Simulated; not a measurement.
# BGeHF (doublet): relaxing a cheap start

Computed with an electronic-structure code, Gaussian basis. Level: UKS PBE0/def2-TZVP.

## Step 1: Starting geometry

4 atoms, charge 0, spin multiplicity 2.

Atoms are counted from 1 here; the program's logs count them from 0.

Bond lengths: F1–B2 1.291 Å, B2–Ge3 1.911 Å, Ge3–H4 1.561 Å. Angles: F1–B2–Ge3 145.7°, B2–Ge3–H4 99.4°.

The start was built by rule and, where that kept it together, relaxed with GFN2-xTB. Sticks and bond lists go by distance. No spin-orbit coupling is included. 

## Step 2: The run

The input, in.yaml:

```yaml
crystal:
  periodic: [false, false, false]
  atoms:
    - {symbol: F, position_ang: [-2.313306, 0.092650, 0.000967]}
    - {symbol: B, position_ang: [-1.077150, 0.465207, 0.002852]}
    - {symbol: Ge, position_ang: [0.745164, -0.111223, -0.000775]}
    - {symbol: H, position_ang: [1.453916, 1.279563, 0.007006]}
basis:
  gaussian: {orbitals: def2-TZVP}
magnetization: {spin_polarized: true, initial_magnetization: 1}
hamiltonian: {xc: pbe0}
relax: {f_tol: 0.004, max_steps: 80}
```

On the command line:

```
dft run in.yaml --threads 1 --pin off --events-out ev --progress --plain --max-ram 2176MiB
```

What time and memory should one allow on 1 thread of Intel Xeon Platinum 8488C, shared host?

About 75 s, with a peak of 0.26 GiB.
